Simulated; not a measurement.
A first try at a ladder of methods at one geometry of BrF2Sn, SMILES [F][Sn]([F])[Br], using the Python package of the program (0.2.0).

`methods_brf2sn.py`
```python
'''BrF2Sn at several levels of theory.'''

from pathlib import Path

import dft as az
import numpy as np

GEOMETRY = '''
F    -0.87190   -0.48130    1.62620
Sn    0.24430    0.37740    0.29340
F     1.67230   -0.83420   -0.13540
Br   -0.98920    0.87790   -1.80460
'''


def main() -> None:
    brf2sn = az.Crystal.molecule()
    for line in GEOMETRY.strip().splitlines():
        symbol, *xyz = line.split()
        brf2sn = brf2sn.atom(symbol, [float(v) for v in xyz])

    calculation = (
        brf2sn.calculation()
        .basis(gaussian='def2-SVP')
        .spin('collinear', total=1)  # spin-polarised run
        .charge(-1)  # electrons removed from the neutral system
    )

    print('functional    E (Ha)        dipole (D)   HOMO (eV)  LUMO (eV)')
    for name in ['hf', 'r2scan', 'pbe', 'b3lyp', 'lc_wpbe', 'lda']:
        data = calculation.functional(name).forces().orbitals().run(threads=1, backend='cpu', runs_dir='runs').report
        lines = Path(data['orbitals_path']).read_text().splitlines()
        field_of = lambda key: [line.split('=')[1].strip() for line in lines if line.startswith(key)]
        orbitals = [(27.211386 * float(e), s, float(n)) for e, s, n in zip(field_of('Ene='), field_of('Spin='), field_of('Occup='))]
        homo = max(e for e, _, n in orbitals if n > 0.5)
        lumo = min(e for e, _, n in orbitals if n < 0.5)
        dipole = 4.803205 * np.linalg.norm(data['charge_distribution']['dipole_moment_e_ang'])
        print(f'{name:10s} {data["free_energy_ev"] / 27.211386246:14.6f} {dipole:9.3f} {homo:11.3f} {lumo:10.3f}')


if __name__ == '__main__':
    main()
```

`python methods_brf2sn.py` gives:
```text
functional    E (Ha)        dipole (D)   HOMO (eV)  LUMO (eV)
Traceback (most recent call last):
  File "methods_brf2sn.py", line 42, in <module>
    main()
    ~~~~^^
  File "methods_brf2sn.py", line 31, in main
    data = calculation.functional(name).forces().orbitals().run(threads=1, backend='cpu', runs_dir='runs').report
           ~~~~~~~~~~~~~~~~~~~~~~~~~~~~~~~~~~~~~~~~~~~~~~~~~~~~^^^^^^^^^^^^^^^^^^^^^^^^^^^^^^^^^^^^^^^^^^^
  ...
dft.GaussianBasisError: a molecule whose nuclei and cores have a total charge of 75 cannot have a net charge of -1 together with 1 unpaired electrons
```
(Library frames cut from the traceback.)

Find the fault and give the corrected script.

The fault: the net charge is wrong for this system. The correction:

```diff
--- before
+++ after
@@ -25,3 +25,2 @@
         .spin('collinear', total=1)  # spin-polarised run
-        .charge(-1)  # electrons removed from the neutral system
     )
```

After the fix:

```console
$ python methods_brf2sn.py
functional    E (Ha)        dipole (D)   HOMO (eV)  LUMO (eV)
hf           -2984.241032     2.909     -10.851     -1.425
r2scan       -2987.735055     2.211      -7.061     -5.639
pbe          -2987.170934     2.019      -6.571     -5.757
b3lyp        -2987.837089     2.295      -7.559     -5.330
lc_wpbe      -2987.304366     2.373     -10.354     -2.779
lda          -2982.576977     2.037      -6.725     -6.121
```

What to keep in mind:
- Total energies depend on the basis set; only differences at equal settings carry meaning.
- The geometry is a force-field or estimated start, not a minimum of this method, and the basis set is short of its limit. A lower total doesn't mark the better method: functionals have no common bound, and MP2 and coupled cluster aren't variational.
- def2 sets replace the cores of elements past krypton by effective core potentials.
- The species is open-shell (spin multiplicity 2).
- b3lyp holds the VWN-RPA fit, as in Gaussian; the form of ORCA and Turbomole is b3lyp5.
- Levels such as HOMO and LUMO are orbital energies: with these approximate functionals they aren't the ionisation energy and electron affinity, and their gap isn't the fundamental gap.
- Wall time of the script: 28 s on 1 thread of Arm Neoverse V2, on a shared host, peak memory 0.38 GiB.

(Lines on the test bed's own set-up are left out of the output.)
